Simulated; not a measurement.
**Mg: what a guessed cell relaxes into**

Where does this trial cell of Mg go when cell and atoms are let free?

Program: an electronic-structure code. Level of theory: DFT PBE, scalar-relativistic, plane waves, PAW. These are calculated values, not measurements.

### Step 1. The system as given

Symmetry: P6/mmm, No. 191, hexagonal system. Conventional cell: a = 4.495 Å, b = 4.495 Å, c = 2.725 Å, α = 90.00°, β = 90.00°, γ = 120.00°. Mg (site symmetry -6m2) has 5 Mg at 2.60 to 2.72 Å in its first shell of neighbours.

Coordinates:

```
CELL_PARAMETERS angstrom
4.49486 0.00000 0.00000
-2.24743 3.89266 0.00000
0.00000 0.00000 2.72459
ATOMIC_POSITIONS crystal
Mg 0.33333 0.66667 0.00000
Mg 0.66667 0.33333 0.00000
```

The cell is invented: random cell by space group and Wyckoff sites (P6/mmm, No. 191). The dimensions are guesses.

### Step 2. A first look at the guess

input.yaml reads:

```yaml
crystal:
  lattice:
    - [4.4948588, 0.0, 0.0]
    - [-2.2474294, 3.89266191, 0.0]
    - [0.0, 0.0, 2.72458976]
  atoms:
    - { symbol: Mg, position: [0.33333333, 0.66666667, 0.0] }
    - { symbol: Mg, position: [0.66666667, 0.33333333, 0.0] }
basis:
  ecutwfc: 420
kpoints:
  mp_grid: { grid: [6, 6, 6] }
hamiltonian:
  xc: pbe
scf:
  occupations: { method: gaussian, width: 0.1 }
  lower_state_search: "off"
output:
  forces: true
  stress: true
  eigenvalues: true
```

The run is started by

```console
> dft run input.yaml --threads 1 --pin off --max-ram 2560MiB --backend cpu --events-out ev --progress --plain --runs-dir out
```

The program printed, cut to the lines that bear on the results:

```text
[...]
SCF converged after 7 iterations
Free energy (F): -3845.862215 eV
[...]
E sigma→0 (E₀):  -3845.860038 eV
Entropy (-TS):   -0.004354 eV (-2.177 meV/atom)
Fermi energy:    5.081118 eV
[...]
--- Forces (eV/Å), atoms counted from 1 ---
  atom   1  Mg    -0.00000000     0.00000000     0.00000000
  atom   2  Mg    -0.00000000     0.00000000     0.00000000
[...]
--- Stress (GPa, compression-positive) ---
       13.225901      -0.000000       0.000000
        0.000000      13.225901       0.000000
        0.000000       0.000000       8.603392
  P = ⅓ Tr σ = 11.6851 GPa (116.851 kbar)
--- Band table (eV; the first three rows and the last of 28) ---
  k-point 0: bands = ["-70.9603", "-70.9366", "-37.7677", "-37.7677", "-37.6701", "-37.6701", "-37.6393", "-37.6197", "-1.6571", "6.4221", "6.4221", "8.3130", "8.4184", "8.4184"]
[...]
```

Wall time 2.3 s (1 thread of Intel Xeon at 2.50GHz (Skylake/Cascade Lake), shared host); peak memory 0.3 GiB.

Read-out: pressure 11.7 GPa, largest force 0.00 eV/Å, gap on this mesh none (metal). A guess like this is first relaxed loosely on the coarse mesh.

### Step 3. A loose first relaxation

Changes to input.yaml since step 2:

```diff
@@ -21 +21,6 @@
   eigenvalues: true
+relax:
+  adjacent_minimum: "off"
+  f_tol: 0.04
+  max_steps: 70
+  cell: { stress_tol: 0.4 }
```

The run is started by

```console
> dft run input.yaml --threads 1 --pin off --max-ram 2560MiB --backend cpu --events-out ev --progress --plain --runs-dir out
```

The program printed:

```text
Warning: RAYON_NUM_THREADS=1 ignored (pool sized by the plan → 1); use --threads N
Engine: dft, x86_64-unknown-linux-gnu
Pseudopotentials: kind: paw
Pseudopotential: Mg, paw, valence charge 10, recommended cutoff 420 eV (normal), Mg.paw
Functional definition: PBE
  parameter kappa = 0.804
  parameter beta = 0.06672455060314922
  exchange = pbe_x(kappa = kappa, mu = beta*pi^2/3)
  correlation = pbe_c(beta = beta)
Crystal: 2 atoms, lattice volume = 47.672 Å³
Basis set: ecut = 420 eV, 939 PW (Γ), exchange–correlation on 64×64×40 points (8 copies of the dense FFT grid, shifted against one another)
Bands: 14, of which v1, the nominal top of the filled ones, is band 10 counted from 1 (9 counted from 0)
Symmetry: 24 space group operations
Space group: P6/mmm (ITA 191), of the structure as read, at distance tolerance 3.6e-5 Å
k-points: 28 of 216
Non-local potential: Mg, projectors of the file, l = 0: 3, l = 1: 2, l = 2: 1
PAW form: soft (Blöchl's): semilocal exchange-correlation on the pseudo side does not see the compensation charge
PAW one-centre angular grid: Mg, 110 points (default); XC on 64 Gauss nodes
Initial density: superposition of atomic densities (neutral atoms: chi_scale 0, normalization atom), corrected by the library's trained network
Initial wavefunctions: pseudopotential atomic-orbital guess
Functional: x = pbe(κ = 0.804, μ = 0.2195149727645171), c = pbe(β = 0.06672455060314922)
SCF iter   1: F=—  HF=-3845.862364 eV  |F-HF|=—  |Δ(HF+E_count)|=         —  Δρ=1.41e-3  dr2=1.07e-3  ethr=1.77e-3  ⟨swp⟩=5.1  Hψ=2046  notcnv=0
preconditioner: auto → none  [metal: Δε(μ)=0.037 eV  Ē_g=6.636 eV  σ=0.100 eV  W_gap=0.20  n_scr=8 (ndim 8)  ℏωp=10.8 eV  f_vac=0.000  D(μ)=0.87/eV (n_scr^D=6)  sad-step TF]
SCF iter   2: F=—  HF=-3845.862105 eV  |F-HF|=—  |Δ(HF+E_count)|=   2.60e-4  Δρ=9.88e-4  dr2=5.42e-4  ethr=5.35e-6  ⟨swp⟩=2.2  Hψ=773  notcnv=0
SCF iter   3: F=—  HF=-3845.862268 eV  |F-HF|=—  |Δ(HF+E_count)|=   1.64e-4  Δρ=4.04e-4  dr2=5.31e-5  ethr=2.71e-6  ⟨swp⟩=2.9  Hψ=631  notcnv=0
SCF iter   4: F=—  HF=-3845.862221 eV  |F-HF|=—  |Δ(HF+E_count)|=   4.72e-5  Δρ=1.93e-4  dr2=8.76e-6  ethr=2.66e-7  ⟨swp⟩=2.8  Hψ=665  notcnv=0
SCF iter   5: F=—  HF=-3845.862219 eV  |F-HF|=—  |Δ(HF+E_count)|=   2.12e-6  Δρ=1.30e-4  dr2=4.00e-6  ethr=4.38e-8  ⟨swp⟩=2.0  Hψ=666  notcnv=0
SCF iter   6: F=—  HF=-3845.862216 eV  |F-HF|=—  |Δ(HF+E_count)|=   3.11e-6  Δρ=5.71e-5  dr2=7.28e-7  ethr=2.00e-8  ⟨swp⟩=3.0  Hψ=739  notcnv=0
SCF iter   7: F=-3845.862215 eV  HF=-3845.862215 eV  |F-HF|=3.57e-8  |Δ(HF+E_count)|=   6.98e-7  Δρ=1.04e-5  dr2=2.37e-8  ethr=5.00e-10  ⟨swp⟩=3.9  Hψ=1526  notcnv=0
SCF 1 converged in 7 iterations: F = -3845.862215 eV  dr2 = 2.37e-8
relax step   1: F+E_penalty+E_count = -3845.86221531 eV  Δ(F+E_penalty+E_count) = +0.000e0 eV  max|allowed force component| = 1.850e-17 eV/Å  Δτ_max = 0.0000 Å  P = +11.685 GPa  Ω = 47.672 Å³  (7 SCF iters, dr2 threshold 1.00e-7 eV, accepted)
Crystal: 2 atoms, lattice volume = 54.314 Å³
Basis set: ecut = 420 eV, 1071 PW (Γ), exchange–correlation on 64×64×40 points (8 copies of the dense FFT grid, shifted against one another)
Initial density: handed on by an earlier stage of this run
Initial wavefunctions: those handed on with the density
iter 1 solved again at ethr=7.83e-6 eV; its pass at ethr=3.10e-3 eV (dr2=1.57e-3 eV) is discarded
SCF iter   1: F=—  HF=-3846.226853 eV  |F-HF|=—  |Δ(HF+E_count)|=         —  Δρ=1.42e-3  dr2=1.63e-3  ethr=7.83e-6  ⟨swp⟩=2.4  Hψ=2986  notcnv=0
preconditioner: auto → none  [insulator: Δε(μ)=0.100 eV  Ē_g=6.175 eV  σ=0.100 eV  W_gap=0.51  n_scr=8 (ndim 8)  ℏωp=10.1 eV  f_vac=0.009  D(μ)=1.74/eV (n_scr^D=8)  ε∞_Penn≈3.7]
SCF iter   2: F=—  HF=-3846.225576 eV  |F-HF|=—  |Δ(HF+E_count)|=   1.28e-3  Δρ=6.09e-4  dr2=3.05e-4  ethr=7.83e-6  ⟨swp⟩=1.0  Hψ=392  notcnv=0
SCF iter   3: F=—  HF=-3846.225192 eV  |F-HF|=—  |Δ(HF+E_count)|=   3.84e-4  Δρ=6.00e-5  dr2=1.38e-6  ethr=1.52e-6  ⟨swp⟩=1.8  Hψ=449  notcnv=0
SCF iter   4: F=—  HF=-3846.225185 eV  |F-HF|=—  |Δ(HF+E_count)|=   7.33e-6  Δρ=1.01e-5  dr2=5.50e-8  ethr=1.00e-9  ⟨swp⟩=6.2  Hψ=1963  notcnv=0
SCF iter   5: F=-3846.225185 eV  HF=-3846.225185 eV  |F-HF|=2.78e-10  |Δ(HF+E_count)|=   1.12e-8  Δρ=1.69e-6  dr2=1.95e-9  ethr=2.75e-10  ⟨swp⟩=2.0  Hψ=1221  notcnv=0
SCF 2 converged in 5 iterations: F = -3846.225185 eV  dr2 = 1.95e-9
relax step   2: F+E_penalty+E_count = -3846.22518460 eV  Δ(F+E_penalty+E_count) = -3.630e-1 eV  max|allowed force component| = 7.401e-17 eV/Å  Δτ_max = 0.0000 Å  P = +5.927 GPa  Ω = 54.314 Å³  energy of the carried Pulay correction = -1.091e-4 eV  (5 SCF iters, dr2 threshold 2.00e-7 eV, accepted)
Crystal: 2 atoms, lattice volume = 60.995 Å³
Basis set: ecut = 420 eV, 1191 PW (Γ), exchange–correlation on 64×64×40 points (8 copies of the dense FFT grid, shifted against one another)
iter 1 solved again at ethr=1.97e-6 eV; its pass at ethr=3.10e-3 eV (dr2=3.93e-4 eV) is discarded
SCF iter   1: F=—  HF=-3846.403911 eV  |F-HF|=—  |Δ(HF+E_count)|=         —  Δρ=7.75e-4  dr2=4.64e-4  ethr=1.97e-6  ⟨swp⟩=2.1  Hψ=2998  notcnv=0
preconditioner: auto → LDOS  [insulator: Δε(μ)=0.108 eV  Ē_g=5.777 eV  σ=0.100 eV  W_gap=0.53  n_scr=8 (ndim 8)  ℏωp=9.5 eV  f_vac=0.036  D(μ)=1.20/eV (n_scr^D=6)  ε∞_Penn≈3.7  β→1.0]
SCF iter   2: F=—  HF=-3846.403101 eV  |F-HF|=—  |Δ(HF+E_count)|=   8.10e-4  Δρ=2.19e-4  dr2=3.38e-5  ethr=1.97e-6  ⟨swp⟩=2.0  Hψ=646  notcnv=0
SCF iter   3: F=—  HF=-3846.403171 eV  |F-HF|=—  |Δ(HF+E_count)|=   7.01e-5  Δρ=7.63e-5  dr2=3.16e-6  ethr=1.69e-7  ⟨swp⟩=2.9  Hψ=606  notcnv=0
SCF iter   4: F=—  HF=-3846.403172 eV  |F-HF|=—  |Δ(HF+E_count)|=   1.42e-6  Δρ=3.00e-5  dr2=2.42e-7  ethr=1.58e-8  ⟨swp⟩=2.0  Hψ=608  notcnv=0
SCF iter   5: F=-3846.403172 eV  HF=-3846.403172 eV  |F-HF|=4.86e-9  |Δ(HF+E_count)|=   2.48e-7  Δρ=2.38e-6  dr2=1.22e-9  ethr=1.00e-9  ⟨swp⟩=5.0  Hψ=1779  notcnv=0
SCF 3 converged in 5 iterations: F = -3846.403172 eV  dr2 = 1.22e-9
relax step   3: F+E_penalty+E_count = -3846.40317216 eV  Δ(F+E_penalty+E_count) = -1.780e-1 eV  max|allowed force component| = 1.527e-16 eV/Å  Δτ_max = 0.0000 Å  P = +2.345 GPa  Ω = 60.995 Å³  energy of the carried Pulay correction = -2.054e-4 eV  (5 SCF iters, dr2 threshold 2.00e-7 eV, accepted)
Crystal: 2 atoms, lattice volume = 67.402 Å³
Basis set: ecut = 420 eV, 1287 PW (Γ), exchange–correlation on 64×64×40 points (8 copies of the dense FFT grid, shifted against one another)
iter 1 solved again at ethr=1.48e-6 eV; its pass at ethr=3.10e-3 eV (dr2=2.97e-4 eV) is discarded
SCF iter   1: F=—  HF=-3846.454920 eV  |F-HF|=—  |Δ(HF+E_count)|=         —  Δρ=5.94e-4  dr2=2.83e-4  ethr=1.48e-6  ⟨swp⟩=2.3  Hψ=3205  notcnv=0
preconditioner: auto → LDOS  [insulator: Δε(μ)=0.113 eV  Ē_g=5.473 eV  σ=0.100 eV  W_gap=0.50  n_scr=8 (ndim 8)  ℏωp=9.0 eV  f_vac=0.062  D(μ)=0.91/eV (n_scr^D=6)  ε∞_Penn≈3.7  β→1.0]
SCF iter   2: F=—  HF=-3846.454581 eV  |F-HF|=—  |Δ(HF+E_count)|=   3.39e-4  Δρ=2.00e-4  dr2=2.49e-5  ethr=1.41e-6  ⟨swp⟩=2.0  Hψ=669  notcnv=0
SCF iter   3: F=—  HF=-3846.454656 eV  |F-HF|=—  |Δ(HF+E_count)|=   7.57e-5  Δρ=9.61e-5  dr2=3.32e-6  ethr=1.24e-7  ⟨swp⟩=2.0  Hψ=669  notcnv=0
SCF iter   4: F=—  HF=-3846.454656 eV  |F-HF|=—  |Δ(HF+E_count)|=   5.40e-7  Δρ=2.68e-5  dr2=3.07e-7  ethr=1.66e-8  ⟨swp⟩=2.0  Hψ=665  notcnv=0
SCF iter   5: F=-3846.454656 eV  HF=-3846.454656 eV  |F-HF|=2.00e-10  |Δ(HF+E_count)|=   6.19e-8  Δρ=4.17e-6  dr2=8.32e-9  ethr=1.00e-9  ⟨swp⟩=5.0  Hψ=1879  notcnv=0
SCF 4 converged in 5 iterations: F = -3846.454656 eV  dr2 = 8.32e-9
relax step   4: F+E_penalty+E_count = -3846.45465579 eV  Δ(F+E_penalty+E_count) = -5.148e-2 eV  max|allowed force component| = 7.401e-17 eV/Å  Δτ_max = 0.0000 Å  P = +0.145 GPa  Ω = 67.402 Å³  energy of the carried Pulay correction = -2.873e-4 eV  (5 SCF iters, dr2 threshold 2.00e-7 eV, accepted)
Crystal: 2 atoms, lattice volume = 67.726 Å³
iter 1 solved again at ethr=2.14e-7 eV; its pass at ethr=3.10e-3 eV (dr2=4.28e-5 eV) is discarded
SCF iter   1: F=—  HF=-3846.455022 eV  |F-HF|=—  |Δ(HF+E_count)|=         —  Δρ=1.06e-4  dr2=1.70e-5  ethr=2.14e-7  ⟨swp⟩=3.5  Hψ=2805  notcnv=0
preconditioner: auto → LDOS  [insulator: Δε(μ)=0.128 eV  Ē_g=5.458 eV  σ=0.100 eV  W_gap=0.53  n_scr=8 (ndim 8)  ℏωp=9.0 eV  f_vac=0.061  D(μ)=0.97/eV (n_scr^D=6)  ε∞_Penn≈3.7  β→1.0]
SCF iter   2: F=—  HF=-3846.455092 eV  |F-HF|=—  |Δ(HF+E_count)|=   7.04e-5  Δρ=2.93e-5  dr2=5.51e-7  ethr=8.48e-8  ⟨swp⟩=1.9  Hψ=428  notcnv=0
SCF iter   3: F=-3846.455093 eV  HF=-3846.455093 eV  |F-HF|=2.71e-9  |Δ(HF+E_count)|=   5.02e-7  Δρ=7.40e-6  dr2=2.59e-8  ethr=1.00e-9  ⟨swp⟩=5.9  Hψ=1944  notcnv=0
SCF 5 converged in 3 iterations: F = -3846.455093 eV  dr2 = 2.59e-8
relax step   5: F+E_penalty+E_count = -3846.45509295 eV  Δ(F+E_penalty+E_count) = -4.372e-4 eV  max|allowed force component| = 6.939e-17 eV/Å  Δτ_max = 0.0000 Å  P = +0.028 GPa  Ω = 67.726 Å³  energy of the carried Pulay correction = -2.912e-4 eV  (3 SCF iters, dr2 threshold 2.00e-7 eV, accepted)
Basis set: ecut = 420 eV, 1287 PW (Γ), exchange–correlation on 72×72×40 points (8 copies of the dense FFT grid, shifted against one another)
Initial wavefunctions: pseudopotential atomic-orbital guess (no wavefunctions were taken with the density)
iter 1 solved again at ethr=2.82e-7 eV; its pass at ethr=3.10e-3 eV (dr2=5.64e-5 eV) is discarded
SCF iter   1: F=—  HF=-3846.462315 eV  |F-HF|=—  |Δ(HF+E_count)|=         —  Δρ=3.96e-4  dr2=1.27e-5  ethr=2.82e-7  ⟨swp⟩=2.8  Hψ=3011  notcnv=0
preconditioner: auto → LDOS  [insulator: Δε(μ)=0.129 eV  Ē_g=5.458 eV  σ=0.100 eV  W_gap=0.54  n_scr=8 (ndim 8)  ℏωp=9.0 eV  f_vac=0.059  D(μ)=0.97/eV (n_scr^D=6)  ε∞_Penn≈3.7  β→1.0]
SCF iter   2: F=—  HF=-3846.462945 eV  |F-HF|=—  |Δ(HF+E_count)|=   6.30e-4  Δρ=1.15e-4  dr2=3.28e-6  ethr=6.34e-8  ⟨swp⟩=2.0  Hψ=669  notcnv=0
SCF iter   3: F=—  HF=-3846.462940 eV  |F-HF|=—  |Δ(HF+E_count)|=   5.40e-6  Δρ=1.76e-5  dr2=4.22e-8  ethr=1.64e-8  ⟨swp⟩=2.0  Hψ=669  notcnv=0
SCF iter   4: F=—  HF=-3846.462941 eV  |F-HF|=—  |Δ(HF+E_count)|=   1.56e-6  Δρ=1.58e-6  dr2=1.46e-9  ethr=2.11e-10  ⟨swp⟩=2.0  Hψ=671  notcnv=0
SCF iter   5: F=-3846.462941 eV  HF=-3846.462941 eV  |F-HF|=3.91e-11  |Δ(HF+E_count)|=   2.78e-9  Δρ=2.73e-7  dr2=5.10e-11  ethr=6.40e-12  ⟨swp⟩=4.3  Hψ=1223  notcnv=0
SCF 6 converged in 5 iterations: F = -3846.462941 eV  dr2 = 5.10e-11
relax step   6: F+E_penalty+E_count = -3846.46294135 eV  Δ(F+E_penalty+E_count) = -7.848e-3 eV  max|allowed force component| = 7.864e-17 eV/Å  Δτ_max = 0.0000 Å  P = +0.258 GPa  Ω = 67.726 Å³  stress off target by 2.90e-1 GPa  SCF on the basis re-selected at this cell (its energy is not comparable with the rows above)  (5 SCF iters)
basis re-selected at this cell: Δ(F+E_penalty+E_count) = -7.848e-3 eV, ΔP = +0.230 GPa vs the last step (what re-selecting the basis moved, of the pressure what is left beyond the Pulay correction that the steps carried, after the strain that the cell walked since its last selection, with what the two solves' SCF thresholds leave and, on support functions, any second-order correction that the steps lacked; it is no measure of the basis error at this ecutwfc). The dense FFT grid was sized anew with the basis: this SCF ran on 36×36×20 points, the steps before it on 32×32×20, so part of this shift can come from that change (see relax.cell in the input reference). This SCF's stress stands 2.90e-1 GPa from its target on what of the cell is left free (relax.cell.stress_tol is 4.00e-1 GPa) and its largest allowed force component is 7.86e-17 eV/Å (relax.f_tol is 4.00e-2 eV/Å): within both
SCF converged after 5 iterations
Free energy (F): -3846.462941 eV
Harris-Foulkes:  -3846.462941 eV  (|F-HF|=3.91e-11)
Internal energy: -3846.458088 eV  (E = F + TS)
E sigma→0 (E₀):  -3846.460515 eV
Entropy (-TS):   -0.004853 eV (-2.427 meV/atom)
Fermi energy:    2.613073 eV
--- Per-component energies (eV) ---
  E_band       = -775.710040
  E_kinetic    = 147.797066
  E_local      = -3721.753089  (includes V_loc(G=0)·N_el)
  E_nonlocal   = 192.362893
  E_hartree    = 1367.327253
  E_xc         = -55.144399
  E_vxc        = -71.084234  (∫ρ·V_xc dr)
  E_paw        = -585.599117  (= ΣΔE_a)
  E_vpaw       = -57.687127  (= ΣTr[D̂ρ^β])
  E_aug_tail   = -0.000005  (compensation charges beyond the density's cutoff)
  E_ewald      = -1191.448690
  E_smearing   = -0.004853  (= −TS)
  E_closure    = 0.000000  (closes the sum)
  Σ components = -3846.462941   (vs F -3846.462941, Δ=0.00e0)
--- Forces (eV/Å), atoms counted from 1 ---
  atom   1  Mg     0.00000000     0.00000000    -0.00000000
  atom   2  Mg    -0.00000000    -0.00000000     0.00000000
  max |Σ_I F_I| component: 9.25e-18 eV/Å
--- Stress (GPa, compression-positive) ---
        0.289698       0.000000       0.000000
       -0.000000       0.289698       0.000000
        0.000000       0.000000       0.194754
  P = ⅓ Tr σ = 0.2580 GPa (2.580 kbar)
--- Band table (eV; the first three rows and the last of 28) ---
  k-point 0: bands = ["-73.5266", "-73.5228", "-40.3015", "-40.3015", "-40.2774", "-40.2774", "-40.2457", "-40.2415", "-2.8106", "3.5036", "3.5036", "3.9852", "5.5530", "5.5530"]
  k-point 1: bands = ["-73.5258", "-73.5220", "-40.3004", "-40.3004", "-40.2765", "-40.2765", "-40.2560", "-40.2515", "-2.3258", "3.9406", "3.9406", "4.4395", "6.0082", "6.0082"]
  k-point 2: bands = ["-73.5243", "-73.5205", "-40.2984", "-40.2984", "-40.2765", "-40.2748", "-40.2748", "-40.2712", "-0.8878", "4.6203", "5.2426", "5.2426", "5.6735", "7.3600"]
  k-point 27: bands = ["-73.5216", "-73.5216", "-40.2997", "-40.2857", "-40.2857", "-40.2839", "-40.2839", "-40.2716", "3.1564", "3.1564", "3.4548", "3.4548", "4.9089", "5.8902"]
--- Relaxed structure (5 steps of the walk, 5 accepted, 1 SCFs on fresh bases) ---
  F+E_penalty+E_count = -3846.46294135 eV   max|allowed force component| = 7.864e-17 eV/Å   (the final SCF, on the basis selected at the relaxed cell)
  cell:  # Å, volume = 67.7258 Å³
    - [5.159202939866963, 0.0, 0.0]
    - [-2.5796014699334817, 4.46800080920415, 0.0]
    - [0.0, 0.0, 2.9380421075636383]
  atoms:
    - { symbol: Mg, position: [0.3333333333333333, 0.6666666666666666, 0.0] }
    - { symbol: Mg, position: [0.6666666666666666, 0.3333333333333333, 0.0] }
```

Wall time 12 s (1 thread of Intel Xeon at 2.50GHz (Skylake/Cascade Lake), shared host); peak memory 0.33 GiB.

The steps of the relaxation:

```csv
step,E - E(step 1) (eV/cell),largest force component (eV/Å),pressure (GPa),volume (Å³)
1,0.0000,0.0000,11.69,47.67
2,-0.3630,0.0000,5.93,54.31
3,-0.5410,0.0000,2.34,61.00
4,-0.5924,0.0000,0.14,67.40
5,-0.5929,0.0000,0.03,67.73
6,-0.6007,0.0000,0.26,67.73
```

Step 1 is the start. Step 6 repeats the geometry before it on a plane-wave basis chosen anew for that cell, so its energy need not be comparable with the rows above.

|  | before | after | change |
| --- | --- | --- | --- |
| a (Å) | 4.495 | 5.159 | +14.8 % |
| b (Å) | 4.495 | 5.159 | +14.8 % |
| c (Å) | 2.725 | 2.938 | +7.8 % |
| volume (Å³/atom) | 23.84 | 33.86 | +42.1 % |
| shortest distance (Å) | 2.595 | 2.938 | +13.2 % |
| space group (0.01 Å) | P6/mmm | P6/mmm | same |

Forces and stress were held to the start's 24 operations: a distortion of lower symmetry was not tested.

[end of part 1 of 2]
